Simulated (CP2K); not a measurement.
# BSiH3F2 (SMILES FB(F)[SiH3]) at AM1

What is the energy difference between two shapes of BSiH3F2 at AM1? 

The calculation is run with CP2K 2026.2.

3 further runs of the same task are left out: 3 set aside as unsound or not needed.

## (1) The system as given

The species is BSiH3F2 (7 atoms), meant as a singlet with charge 0. As SMILES, `FB(F)[SiH3]`. The shape is that of a GFN2-xTB optimisation.

Bond lengths: F1–B2 1.321 Å, B2–F3 1.321 Å, B2–Si4 1.983 Å, Si4–H5 1.465 Å, Si4–H6 1.467 Å, Si4–H7 1.467 Å. Angles: F1–B2–F3 111.7°, F1–B2–Si4 124.4°, F3–B2–Si4 123.9°, B2–Si4–H5 112.5°, B2–Si4–H6 111.7°, B2–Si4–H7 111.6°, H5–Si4–H6 107.1°, H5–Si4–H7 107.1°, H6–Si4–H7 106.5°.

## (2) A single-point energy at AM1

Contents of molecule.inp:

```
&GLOBAL
   PROJECT_NAME molecule
   RUN_TYPE ENERGY
   PRINT_LEVEL MEDIUM
&END GLOBAL

&FORCE_EVAL
   METHOD QUICKSTEP
   &DFT
      CHARGE 0
      MULTIPLICITY 1
      ! Quickstep
      &QS
         METHOD AM1
         EPS_DEFAULT 1.0E-10
         &SE
            &COULOMB
               CUTOFF [angstrom] 50
               RC_RANGE [angstrom] 0
            &END COULOMB
            &EXCHANGE
               CUTOFF [angstrom] 50
               RC_RANGE [angstrom] 0
            &END EXCHANGE
         &END SE
      &END QS
      ! isolated system
      &POISSON
         PERIODIC NONE
         POISSON_SOLVER ANALYTIC
      &END POISSON
      &SCF
         SCF_GUESS ATOMIC
         EPS_SCF 1.0E-06
         MAX_SCF 30
         &OT ON
            MINIMIZER DIIS
            PRECONDITIONER FULL_SINGLE_INVERSE
         &END OT
         &OUTER_SCF
            EPS_SCF 1.0E-06
            MAX_SCF 10
         &END OUTER_SCF
      &END SCF
      &PRINT
         &MOMENTS
            PERIODIC F
            REFERENCE COM
            MAX_MOMENT 1
         &END MOMENTS
         &MO_CUBES
            NLUMO 3
            NHOMO -1
            WRITE_CUBE F
         &END MO_CUBES
         &HIRSHFELD OFF
         &END HIRSHFELD
      &END PRINT
   &END DFT
   ! atoms, cell and kinds
   &SUBSYS
      &CELL
         ABC [angstrom] 19.4 19.6 18.7
         PERIODIC NONE
      &END CELL
      &COORD
         UNIT bohr
         F      3.5755130    -1.4041043     1.5688317
         B      1.1235556    -1.5093432     1.1101007
         F      0.0907069    -3.5651006     2.0806641
         Si    -0.7899622     1.0889736    -0.7966518
         H      0.8184215     3.1768564    -1.6442696
         H     -2.8213233     2.1931972     0.7339507
         H     -1.9968925     0.0195020    -3.0526258
      &END COORD
      &TOPOLOGY
         &CENTER_COORDINATES
         &END CENTER_COORDINATES
      &END TOPOLOGY
   &END SUBSYS
&END FORCE_EVAL
```

On the command line:

```console
$ OMP_NUM_THREADS=1 cp2k.psmp -i molecule.inp > molecule.out 2>&1
```

The program printed:

```text
CP2K| version string:                                       CP2K version 2026.2
[...]
 GLOBAL| Method name                                                        CP2K
[...]
 GLOBAL| Run type                                                         ENERGY
[...]
                             - Atoms:                                          7
[...]
                             - Spherical basis functions:                     19
[...]
 Number of electrons:                                                         24
[...]
     1 OT DIIS     0.80E-01    0.0     0.44191284       -39.1176480676 -3.91E+01
[...]
    18 OT DIIS     0.80E-01    0.0     0.00000084       -42.9250909179 -5.16E-11
  *** SCF run converged in    18 steps ***
  Core-core repulsion energy [eV]:                           1311.25462371412732
  Core Hamiltonian energy [eV]:                             -1911.27981583231303
  Two-electron integral energy [eV]:                        -1136.05186785518799
  Electronic energy [eV]:                                   -2479.30574975990703
  Total energy [eV]:                                        -1168.05112604577971
  Atomic reference energy [eV]:                              1160.49056223374646
  Heat of formation [kcal/mol]:                              -174.35075723729551
[...]
 SE_DIPOLE| Moment [Debye]          0.81737708      -1.08499222       0.80130858
 SE_DIPOLE| Derivative [a.u.]       0.00000000       0.00000000       0.00000000
 *** WARNING in qs_scf_post_se.F:140 :: Printing of MO cube files not ***
 *** implemented for Semi-Empirical method.                           ***
 ENERGY| Total FORCE_EVAL ( QS ) energy [hartree]            -42.925090917944999
[...]
```

It took 0.5 s on 1 thread of Arm Neoverse V2, shared host.

## (3) The distorted shape

Contents of qs.inp:

```
&GLOBAL
 PROJECT_NAME qs
 RUN_TYPE ENERGY
 PRINT_LEVEL MEDIUM
&END GLOBAL

&FORCE_EVAL
 METHOD QS
 &DFT
  &QS
   METHOD AM1
   EPS_DEFAULT 1.0E-10
   &SE
    &COULOMB
     CUTOFF [angstrom] 50
     RC_RANGE [angstrom] 0
    &END COULOMB
    &EXCHANGE
     CUTOFF [angstrom] 50
     RC_RANGE [angstrom] 0
    &END EXCHANGE
   &END SE
  &END QS
  &POISSON
   PERIODIC NONE
   POISSON_SOLVER ANALYTIC
  &END POISSON
  &SCF
   SCF_GUESS ATOMIC
   EPS_SCF 1.0E-06
   MAX_SCF 30
   &OT
    MINIMIZER DIIS
    PRECONDITIONER FULL_SINGLE_INVERSE
   &END OT
   &OUTER_SCF
    EPS_SCF 1.0E-06
    MAX_SCF 10
   &END OUTER_SCF
  &END SCF
  &PRINT
   &MOMENTS
    PERIODIC F
    REFERENCE COM
    MAX_MOMENT 1
   &END MOMENTS
   &MO_CUBES
    NLUMO 3
    NHOMO -1
    WRITE_CUBE F
   &END MO_CUBES
   &HIRSHFELD OFF
   &END HIRSHFELD
  &END PRINT
 &END DFT
 &SUBSYS
  &CELL
   ABC 19.2 19.6 18.7
   PERIODIC NONE
  &END CELL
  &COORD
   UNIT bohr
   F      3.4782809    -1.4348256     1.6430262
   B      1.6509989    -1.2922136     0.8982756
   F      0.0062285    -3.4801688     1.9344881
   Si    -0.7347010     1.1565332    -0.7626954
   H      0.8911230     3.3173934    -1.8041026
   H     -2.6041787     2.1139006     0.5650243
   H     -2.3145555    -0.0203807    -3.1313385
  &END COORD
  &TOPOLOGY
   &CENTER_COORDINATES
   &END CENTER_COORDINATES
  &END TOPOLOGY
 &END SUBSYS
&END FORCE_EVAL
```

On the command line:

```console
$ OMP_NUM_THREADS=1 cp2k.psmp -i qs.inp > qs.out 2>&1
```

The program printed:

```text
CP2K| version string:                                       CP2K version 2026.2
[...]
 GLOBAL| Method name                                                        CP2K
[...]
 GLOBAL| Run type                                                         ENERGY
[...]
                             - Atoms:                                          7
[...]
                             - Spherical basis functions:                     19
[...]
 Number of electrons:                                                         24
[...]
     1 OT DIIS     0.80E-01    0.0     0.45836646       -38.8101236936 -3.88E+01
[...]
     4 OT DIIS     0.80E-01    0.0     0.00000050       -42.7110887189 -8.41E-11
  *** SCF run converged in     4 steps ***
  Core-core repulsion energy [eV]:                           1335.48837033388509
  Core Hamiltonian energy [eV]:                             -1914.41829337260788
  Two-electron integral energy [eV]:                        -1166.59581404576056
  Electronic energy [eV]:                                   -2497.71620039548770
  Total energy [eV]:                                        -1162.22783006160284
  Atomic reference energy [eV]:                              1160.49056223374646
  Heat of formation [kcal/mol]:                               -40.06235101523274
[...]
 SE_DIPOLE| Moment [Debye]         -1.38960451      -1.91437564       0.84013514
 SE_DIPOLE| Derivative [a.u.]       0.00000000       0.00000000       0.00000000
 *** WARNING in qs_scf_post_se.F:140 :: Printing of MO cube files not ***
 *** implemented for Semi-Empirical method.                           ***
 ENERGY| Total FORCE_EVAL ( QS ) energy [hartree]            -42.711088718906751
[...]
```

Wall time 0.56 s (1 thread of Arm Neoverse V2, shared host).

## (4) What came out

At AM1:

| quantity | value |
| --- | --- |
| first shape: total energy | -42.92509 Eh |
| first shape: dipole moment | 1.58 D |
| first shape: heat of formation | -174.4 kcal/mol |
| distorted shape: total energy | -42.71109 Eh |
| distorted shape: dipole moment | 2.51 D |
| distorted shape: heat of formation | -40.1 kcal/mol |
| energy change with the atoms displaced | 5.823 eV |

In words: With the atoms displaced the energy rises by 5.82 eV (562 kJ/mol). The first shape isn't relaxed at this level, so the change isn't measured from a minimum.
